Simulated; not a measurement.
# MgI2: the cost of one run

Computed with an electronic-structure code (DFT PBE, scalar-relativistic, plane waves, PAW, unless a step's input says otherwise).

1 further run of the same task is left out (it didn't finish).

### Step 1. Starting point

The structure is tetragonal, space group P-4m2 (No. 115). The conventional cell has a = 4.402 Å, b = 4.402 Å, c = 29.935 Å, α = 90.00°, β = 90.00°, γ = 90.00°. Around Mg (site symmetry -4m2) lie 4 I at 2.77 Å. I (site symmetry 2mm) has 2 Mg at 2.77 Å as nearest neighbours.

Structure file:

```cif
data_structure
_symmetry_space_group_name_H-M 'P 1'
_symmetry_Int_Tables_number 1
_cell_length_a 4.4018
_cell_length_b 4.4018
_cell_length_c 29.9345
_cell_angle_alpha 90.000
_cell_angle_beta 90.000
_cell_angle_gamma 90.000
_cell_volume 580.01
loop_
_atom_site_label
_atom_site_type_symbol
_atom_site_fract_x
_atom_site_fract_y
_atom_site_fract_z
_atom_site_occupancy
Mg1 Mg 0.50000 0.50000 0.30066 1
I1 I 0.00000 0.50000 0.35681 1
I2 I 0.50000 0.00000 0.24450 1
```

The start is the relaxed end of an invented cell (made as: species swapped into a sheet of the MgCl2 type), taken up again for a closer look.

Only a and b are periodic; c spans vacuum, so the box's volume, pressure and space group aren't properties of the sheet.

### Step 2. A first look at the guess

Contents of input.yaml:

```yaml
crystal:
  lattice:
    - [4.401817, 0.0, 0.0]
    - [0.0, 4.401817, 0.0]
    - [0.0, 0.0, 29.934518]
  atoms:
    - { symbol: Mg, position: [0.5, 0.5, 0.300656] }
    - { symbol: I, position: [0.0, 0.5, 0.356809] }
    - { symbol: I, position: [0.5, 0.0, 0.244503] }
  periodic: [true, true, false]
basis:
  ecutwfc: 420
kpoints:
  mp_grid: { grid: [4, 4, 1] }
hamiltonian:
  xc: pbe
scf:
  occupations: { method: gaussian, width: 0.1 }
  lower_state_search: "off"
output:
  forces: true
  stress: true
  eigenvalues: true
```

Run with:

```console
dft run input.yaml --threads 1 --pin off --max-ram 3072MiB --backend cpu --events-out ev --progress --plain --runs-dir out
```

**Question.** How long does this run take on 1 thread of Arm Neoverse V2, shared host, and how much memory does it need?

About 6.1 s, with a peak of 0.52 GiB.
